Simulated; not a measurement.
# Hf2Ge3Ru: from a guess to a relaxed structure, part 3 of 3

Where does this trial cell of Hf2Ge3Ru go when cell and atoms are let free?

DFT PBE, scalar-relativistic, plane waves, PAW. Earlier steps stand in the parts before.

## Step 6: Variant: ecutrho_ratio 6

The input, input.yaml:

```yaml
crystal:
  lattice:
    - [3.9483623911, 0.0, 0.0]
    - [0.0, 3.9483623911, 0.0]
    - [0.0, 0.0, 8.9234931413]
  atoms:
    - { symbol: Hf, position: [0.0, 0.5, 0.5] }
    - { symbol: Hf, position: [0.5, 0.0, 0.5] }
    - { symbol: Ge, position: [0.5, 0.5, 0.2795357022] }
    - { symbol: Ge, position: [0.5, 0.5, 0.7204642978] }
    - { symbol: Ge, position: [0.5, 0.5, 0.0] }
    - { symbol: Ru, position: [0.0, 0.0, 0.0], spin: 2.04 }
basis:
  ecutwfc: 420
  ecutrho_ratio: 6
kpoints:
  mp_grid: { grid: [10, 10, 4] }
hamiltonian:
  xc: pbe
scf:
  occupations: { method: gaussian, width: 0.1 }
output:
  forces: true
  eigenvalues: true
  stress: true
magnetization:
  spin_polarized: true
```

On the command line:

```
> dft run input.yaml --threads 1 --pin off --max-ram 2560MiB --backend cpu --events-out ev --progress --plain --runs-dir out
```

Log:

```text
Warning: RAYON_NUM_THREADS=1 ignored (pool sized by the plan → 1); use --threads N
Engine: dft, aarch64-unknown-linux-gnu
Pseudopotentials: kind: paw
Pseudopotential: Hf, paw, valence charge 26, recommended cutoff 420 eV (normal), Hf.paw
Pseudopotential: Ge, paw, valence charge 14, recommended cutoff 420 eV (normal), Ge.paw
Pseudopotential: Ru, paw, valence charge 16, recommended cutoff 420 eV (normal), Ru.paw
Functional definition: PBE
  parameter kappa = 0.804
  parameter beta = 0.06672455060314922
  exchange = pbe_x(kappa = kappa, mu = beta*pi^2/3)
  correlation = pbe_c(beta = beta)
Crystal: 6 atoms, lattice volume = 139.113 Å³
Basis set: ecut = 420 eV, 2725 PW (Γ), exchange–correlation on 72×72×150 points (8 copies of the dense FFT grid, shifted against one another)
Bands: 68, of which v1, the nominal top of the filled ones, is band 55 counted from 1 (54 counted from 0)
Symmetry: 16 space group operations
Space group: P4/mmm (ITA 123), of the structure as read, at distance tolerance 5.2e-5 Å
Magnetic group: BNS 123.339 (UNI 999), of the structure as read, at distance tolerance 5.2e-5 Å
k-points: 63 of 400
Non-local potential: Hf, projectors of the file, l = 0: 3, l = 1: 2, l = 2: 2, l = 3: 3
Non-local potential: Ge, projectors of the file, l = 0: 2, l = 1: 2, l = 2: 3, l = 3: 1
Non-local potential: Ru, projectors of the file, l = 0: 3, l = 1: 2, l = 2: 2, l = 3: 1
PAW form: soft (Blöchl's): semilocal exchange-correlation on the pseudo side does not see the compensation charge
PAW one-centre angular grid: Hf, 590 points (default); XC on 64 Gauss nodes
PAW one-centre angular grid: Ge, 590 points (default); XC on 64 Gauss nodes
PAW one-centre angular grid: Ru, 590 points (default); XC on 64 Gauss nodes
Initial density: superposition of atomic densities (chi_scale 0.1, normalization cell, long waves kept (reshape's long-wave potential 0.98 eV rms))
Starting moments: Σ|m| = 2.04 μB on 1 of 6 sites
Initial wavefunctions: pseudopotential atomic-orbital guess
Functional: x = pbe(κ = 0.804, μ = 0.2195149727645171), c = pbe(β = 0.06672455060314922)
SCF iter   1: F=—  HF=-50231.338462 eV  |F-HF|=—  |Δ(HF+E_count)|=         —  Δρ=1.46e-1 (↑1.46e-1 ↓1.28e-1)  dr2=9.26e2  dr2_m=2.16e-1  M=1.781 μB ∫|m|=1.825 μB  β_m=0.30  ethr=3.10e-3  ⟨swp⟩=5.8  Hψ=29992  notcnv=0  defer=32
Mixer restart at iter 1: flushing history
preconditioner: auto → Kerker (q_TF=auto, 2.624 Å⁻¹)  [metal: Δε(μ)=0.003 eV  Ē_g=17.157 eV  σ=0.100 eV  W_gap=0.01  n_scr=38 (ndim 8)  ℏωp=29.2 eV  f_vac=0.013  D(μ)=3.13/eV (n_scr^D=16)]
spin=Collinear: Kerker preconditioning applied to the charge; magnetization (m = ρ↑ − ρ↓) channel mixes plain (no charge-response kernel on spin).
SCF iter   2: F=—  HF=-50224.042600 eV  |F-HF|=—  |Δ(HF+E_count)|=    7.30e0  Δρ=9.35e-2 (↑5.02e-2 ↓9.35e-2)  dr2=3.19e2  dr2_m=1.53e0  M=4.258 μB ∫|m|=4.280 μB  β_m=0.44  ethr=3.10e-3  ⟨swp⟩=3.9  Hψ=19674  notcnv=0  defer=623
SCF iter   3: F=—  HF=-50203.430510 eV  |F-HF|=—  |Δ(HF+E_count)|=    2.06e1  Δρ=3.16e-2 (↑3.16e-2 ↓2.79e-2)  dr2=5.18e1  dr2_m=1.80e-1  M=3.830 μB ∫|m|=3.937 μB  β_m=0.46  ethr=3.10e-3  ⟨swp⟩=4.1  Hψ=20116  notcnv=0  defer=689
SCF iter   4: F=—  HF=-50200.290674 eV  |F-HF|=—  |Δ(HF+E_count)|=    3.14e0  Δρ=3.98e-2 (↑1.61e-2 ↓3.98e-2)  dr2=4.08e0  dr2_m=5.78e-1  M=3.112 μB ∫|m|=3.198 μB  β_m=0.61  ethr=3.10e-3  ⟨swp⟩=3.6  Hψ=15283  notcnv=0  defer=726
SCF iter   5: F=—  HF=-50201.423783 eV  |F-HF|=—  |Δ(HF+E_count)|=    1.13e0  Δρ=9.43e-3 (↑7.90e-3 ↓9.43e-3)  dr2=1.13e0  dr2_m=3.80e-2  M=2.961 μB ∫|m|=3.072 μB  β_m=0.62  ethr=3.10e-3  ⟨swp⟩=2.9  Hψ=18020  notcnv=0  defer=632
SCF iter   6: F=—  HF=-50201.376329 eV  |F-HF|=—  |Δ(HF+E_count)|=   4.75e-2  Δρ=5.59e-3 (↑5.26e-3 ↓5.59e-3)  dr2=1.55e-1  dr2_m=1.32e-2  M=2.687 μB ∫|m|=2.818 μB  β_m=0.77  ethr=1.03e-3  ⟨swp⟩=2.2  Hψ=14199  notcnv=0  defer=592
SCF iter   7: F=—  HF=-50201.340671 eV  |F-HF|=—  |Δ(HF+E_count)|=   3.57e-2  Δρ=2.68e-3 (↑1.40e-3 ↓2.68e-3)  dr2=1.57e-2  dr2_m=2.18e-3  M=2.592 μB ∫|m|=2.753 μB  β_m=0.86  ethr=1.41e-4  ⟨swp⟩=2.4  Hψ=14817  notcnv=0  defer=588
SCF iter   8: F=—  HF=-50201.350056 eV  |F-HF|=—  |Δ(HF+E_count)|=   9.39e-3  Δρ=2.76e-3 (↑6.84e-4 ↓2.76e-3)  dr2=3.29e-2  dr2_m=2.39e-3  M=2.635 μB ∫|m|=2.799 μB  β_m=0.87  ethr=1.42e-5  ⟨swp⟩=2.0  Hψ=16208  notcnv=0  defer=585
SCF iter   9: F=—  HF=-50201.354888 eV  |F-HF|=—  |Δ(HF+E_count)|=   4.83e-3  Δρ=1.40e-3 (↑4.09e-4 ↓1.40e-3)  dr2=2.53e-3  dr2_m=6.12e-4  M=2.625 μB ∫|m|=2.792 μB  β_m=0.93  ethr=1.42e-5  ⟨swp⟩=2.0  Hψ=15223  notcnv=0  defer=585
SCF iter  10: F=—  HF=-50201.355274 eV  |F-HF|=—  |Δ(HF+E_count)|=   3.86e-4  Δρ=1.89e-3 (↑3.94e-4 ↓1.89e-3)  dr2=1.03e-2  dr2_m=1.43e-3  M=2.592 μB ∫|m|=2.762 μB  β_m=0.83  ethr=2.30e-6  ⟨swp⟩=2.7  Hψ=15976  notcnv=0  defer=586  recentre
SCF iter  11: F=—  HF=-50201.356148 eV  |F-HF|=—  |Δ(HF+E_count)|=   8.73e-4  Δρ=8.00e-4 (↑1.87e-4 ↓8.00e-4)  dr2=1.83e-3  dr2_m=2.37e-4  M=2.590 μB ∫|m|=2.759 μB  β_m=0.92  ethr=2.30e-6  ⟨swp⟩=2.1  Hψ=15883  notcnv=0  defer=582
SCF iter  12: F=—  HF=-50201.356307 eV  |F-HF|=—  |Δ(HF+E_count)|=   1.59e-4  Δρ=3.36e-4 (↑7.36e-5 ↓3.36e-4)  dr2=4.34e-4  dr2_m=3.67e-5  M=2.586 μB ∫|m|=2.754 μB  β_m=0.96  ethr=1.66e-6  ⟨swp⟩=2.0  Hψ=15107  notcnv=0  defer=582
SCF iter  13: F=—  HF=-50201.356310 eV  |F-HF|=—  |Δ(HF+E_count)|=   3.52e-6  Δρ=6.79e-5 (↑3.76e-5 ↓6.79e-5)  dr2=1.20e-5  dr2_m=1.34e-6  M=2.587 μB ∫|m|=2.756 μB  β_m=0.85  ethr=3.94e-7  ⟨swp⟩=2.0  Hψ=15068  notcnv=0  defer=582
SCF iter  14: F=—  HF=-50201.356307 eV  |F-HF|=—  |Δ(HF+E_count)|=   3.19e-6  Δρ=4.18e-5 (↑2.04e-5 ↓4.18e-5)  dr2=3.67e-6  dr2_m=7.22e-7  M=2.587 μB ∫|m|=2.755 μB  β_m=0.82  ethr=1.09e-8  ⟨swp⟩=2.0  Hψ=15516  notcnv=0  defer=582
SCF iter  15: F=—  HF=-50201.356308 eV  |F-HF|=—  |Δ(HF+E_count)|=   8.43e-7  Δρ=1.07e-5 (↑6.91e-6 ↓1.07e-5)  dr2=8.24e-7  dr2_m=3.27e-8  M=2.588 μB ∫|m|=2.756 μB  β_m=0.91  ethr=3.34e-9  ⟨swp⟩=2.0  Hψ=15473  notcnv=0  defer=582
SCF iter  16: F=—  HF=-50201.356308 eV  |F-HF|=—  |Δ(HF+E_count)|=   2.20e-7  Δρ=4.50e-6 (↑3.06e-6 ↓4.50e-6)  dr2=1.44e-7  dr2_m=4.24e-9  M=2.587 μB ∫|m|=2.756 μB  β_m=0.95  ethr=7.49e-10  ⟨swp⟩=2.0  Hψ=11950  notcnv=0  defer=582
SCF iter  17: F=-50201.356308 eV  HF=-50201.356308 eV  |F-HF|=7.01e-8  |Δ(HF+E_count)|=   1.68e-9  Δρ=3.78e-6 (↑1.41e-6 ↓3.78e-6)  dr2=8.90e-8  dr2_m=3.83e-9  M=2.588 μB ∫|m|=2.756 μB  ethr=9.09e-11  ⟨swp⟩=10.0  Hψ=40753  notcnv=0
SCF 1 converged in 17 iterations: F = -50201.356308 eV  dr2 = 8.90e-8
SCF converged after 17 iterations
Magnetization: 2.5877 μB (56.2938 up, 53.7062 down)
Absolute magnetization: 2.7585 μB (∫|ρ↑−ρ↓|, with the PAW one-centre terms)
Spin contamination: 0.2110 ħ² per cell (⟨S²⟩ above its minimum at these occupations)
Per-site moments (μB) at R_I (Å): [(0.05308585773853829, 1.149662477544458), (0.0530858577385379, 1.149662477544458), (0.03131508001216892, 1.028954405048699), (0.031315080012169136, 1.028954405048699), (-0.013317629616386944, 1.028954405048699), (2.0395445048116727, 1.1516644512981058)]
Free energy (F): -50201.356308 eV
Harris-Foulkes:  -50201.356308 eV  (|F-HF|=7.01e-8)
Internal energy: -50201.311842 eV  (E = F + TS)
E sigma→0 (E₀):  -50201.334075 eV
Entropy (-TS):   -0.044466 eV (-7.411 meV/atom)
Fermi energy:    12.023845 eV
--- Per-component energies (eV) ---
  E_band       = -816.049390
  E_kinetic    = 1701.675016
  E_local      = -24386.898510  (includes V_loc(G=0)·N_el)
  E_nonlocal   = -886.349040
  E_hartree    = 11018.027308
  E_xc         = -1014.759370
  E_vxc        = -961.600353  (∫ρ·V_xc dr)
  E_paw        = -23377.354299  (= ΣΔE_a)
  E_vpaw       = 1681.083877  (= ΣTr[D̂ρ^β])
  E_aug_tail   = 0.000265  (compensation charges beyond the density's cutoff)
  E_ewald      = -13255.653212
  E_smearing   = -0.044466  (= −TS)
  E_closure    = -0.000000  (closes the sum)
  Σ components = -50201.356308   (vs F -50201.356308, Δ=0.00e0)
--- Forces (eV/Å), atoms counted from 1 ---
  atom   1  Hf     0.00000000     0.00000000     0.00000000
  atom   2  Hf    -0.00000000     0.00000000     0.00000000
  atom   3  Ge     0.00000000     0.00000000    -0.00004001
  atom   4  Ge     0.00000000     0.00000000     0.00004001
  atom   5  Ge     0.00000000     0.00000000     0.00000000
  atom   6  Ru    -0.00000000     0.00000000     0.00000000
  max |Σ_I F_I| component: 6.63e-29 eV/Å
--- Stress (GPa, compression-positive) ---
        0.020783       0.000000       0.000000
        0.000000       0.020783       0.000000
        0.000000       0.000000       0.006529
  P = ⅓ Tr σ = 0.0160 GPa (0.160 kbar)
--- Band table (eV; the first three rows and the last of 126) ---
  k-point 0 ↑: bands = ["-60.8685", "-49.5027", "-49.3049", "-30.9311", "-30.9281", "-30.9281", "-18.7370", "-18.7370", "-18.3415", "-18.0065", "-17.5889", "-17.5889", "-12.4408", "-12.3540", "-12.3540", "-12.3501", "-12.3337", "-12.0137", "-11.9996", "-11.9996", "-11.9976", "-11.9976", "-11.9962", "-11.9890", "-11.9792", "-11.9790", "-11.9704", "0.5587", "0.5660", "0.5660", "0.5685", "0.5891", "0.6008", "0.6008", "0.6228", "0.6393", "0.6393", "0.6745", "0.6745", "0.6755", "0.6791", "1.5503", "3.6186", "3.6359", "8.5270", "8.6966", "9.4270", "9.7803", "10.1814", "10.1814", "10.2825", "10.5121", "10.6700", "10.8070", "10.8070", "12.1074", "12.1074", "13.4729", "14.3572", "14.5217", "14.5217", "15.4083", "15.7100", "16.2550", "16.2550", "17.7688", "17.7688", "18.5773"]
  k-point 1 ↑: bands = ["-60.8685", "-49.5027", "-49.3049", "-30.9311", "-30.9281", "-30.9281", "-18.7370", "-18.7370", "-18.3415", "-18.0065", "-17.5889", "-17.5889", "-12.4405", "-12.3539", "-12.3539", "-12.3501", "-12.3337", "-12.0168", "-12.0055", "-12.0055", "-11.9963", "-11.9918", "-11.9918", "-11.9889", "-11.9792", "-11.9790", "-11.9676", "0.5583", "0.5660", "0.5660", "0.5685", "0.5888", "0.6008", "0.6008", "0.6228", "0.6393", "0.6393", "0.6745", "0.6745", "0.6755", "0.6791", "1.6641", "2.7982", "4.6306", "7.6756", "8.6940", "9.4279", "10.1510", "10.2369", "10.2369", "10.2827", "10.5118", "10.6488", "10.6488", "11.0002", "12.4214", "12.4214", "13.5741", "14.0675", "14.0675", "14.3447", "15.0732", "16.2792", "16.3725", "16.3725", "17.9229", "18.1679", "18.1679"]
  k-point 2 ↑: bands = ["-60.8685", "-49.5027", "-49.3049", "-30.9311", "-30.9281", "-30.9281", "-18.7370", "-18.7370", "-18.3415", "-18.0065", "-17.5889", "-17.5889", "-12.4402", "-12.3538", "-12.3538", "-12.3501", "-12.3337", "-12.0196", "-12.0084", "-12.0084", "-11.9963", "-11.9891", "-11.9891", "-11.9888", "-11.9793", "-11.9789", "-11.9651", "0.5578", "0.5660", "0.5660", "0.5685", "0.5885", "0.6008", "0.6008", "0.6228", "0.6393", "0.6393", "0.6745", "0.6745", "0.6755", "0.6791", "1.8676", "2.3521", "5.3527", "6.8623", "8.6981", "9.4287", "10.2360", "10.2830", "10.3846", "10.3846", "10.4208", "10.4208", "10.5115", "11.3784", "12.9241", "12.9241", "13.4591", "13.4591", "13.7143", "14.3323", "15.0215", "16.3282", "16.4357", "16.4357", "17.8040", "18.3587", "18.5298"]
  k-point 62 ↓: bands = ["-59.4093", "-49.3776", "-49.3776", "-29.4489", "-29.4489", "-29.2337", "-18.9190", "-18.8905", "-18.1159", "-18.1159", "-17.4510", "-17.4187", "-12.4284", "-12.3597", "-12.3556", "-12.3556", "-12.3358", "-11.9997", "-11.9920", "-11.9920", "-11.9902", "-11.9902", "-11.9807", "-11.9773", "-11.9765", "-11.9753", "-11.9525", "0.5207", "0.5352", "0.5724", "0.5838", "0.5838", "0.6080", "0.6231", "0.6231", "0.6326", "0.6786", "0.6786", "0.6826", "0.7033", "0.7124", "2.7775", "4.5286", "5.2679", "8.7181", "8.7181", "9.5146", "9.5146", "9.8159", "10.6341", "11.0440", "11.0440", "11.6136", "12.2560", "12.2560", "12.3000", "12.4040", "12.5334", "12.5334", "13.3157", "13.8218", "13.9954", "15.4288", "15.4288", "17.2578", "17.2732", "17.5223", "17.6771"]
```

Run time: 2 min. Hardware: 1 thread of Arm Neoverse V2, shared host; peak memory 1.1 GiB.

| run | ending | energy change | pressure (GPa) | gap (eV) | abs. moment (μB) | force (eV/Å) | cycles | time |
| --- | --- | --- | --- | --- | --- | --- | --- | --- |
| step 5 | converged | 0 | 0.0 | 0.00 | 2.76 | 0.00 | - | 10 min |
| variant | converged | 0.0 meV/atom | 0.0 | 0.00 | 2.76 | 0.00 | 17 | 2 min |

Changing the numerical grids leaves the energy as it was (0.0 meV/atom).

## Step 7: What came out

This closing draws on all 3 parts. Changes of volume or cell count from the first structure of part 1.

| quantity | value |
| --- | --- |
| symmetry at the end (tolerance 0.05 Å) | space group P4/mmm (No. 123) |
| conventional cell | a = 3.948 Å, b = 3.948 Å, c = 8.923 Å, α = 90.00°, β = 90.00°, γ = 90.00° |
| volume | 23.19 Å³/atom |
| energy over the elements | +0.84 eV/atom |
| gap on the mesh | none (metal) |
| total moment | 2.59 μB/cell |

**Reading.** The space group P4/mmm (No. 123) is kept, and the volume per atom grows by 9.0 % from the first guess. The formation energy is positive, so the separate elements lie lower. No finished test with a distortion of lower symmetry is shown, so the end may be a saddle point. Spin-orbit coupling is left out for Hf. Other magnetic orders were not searched.
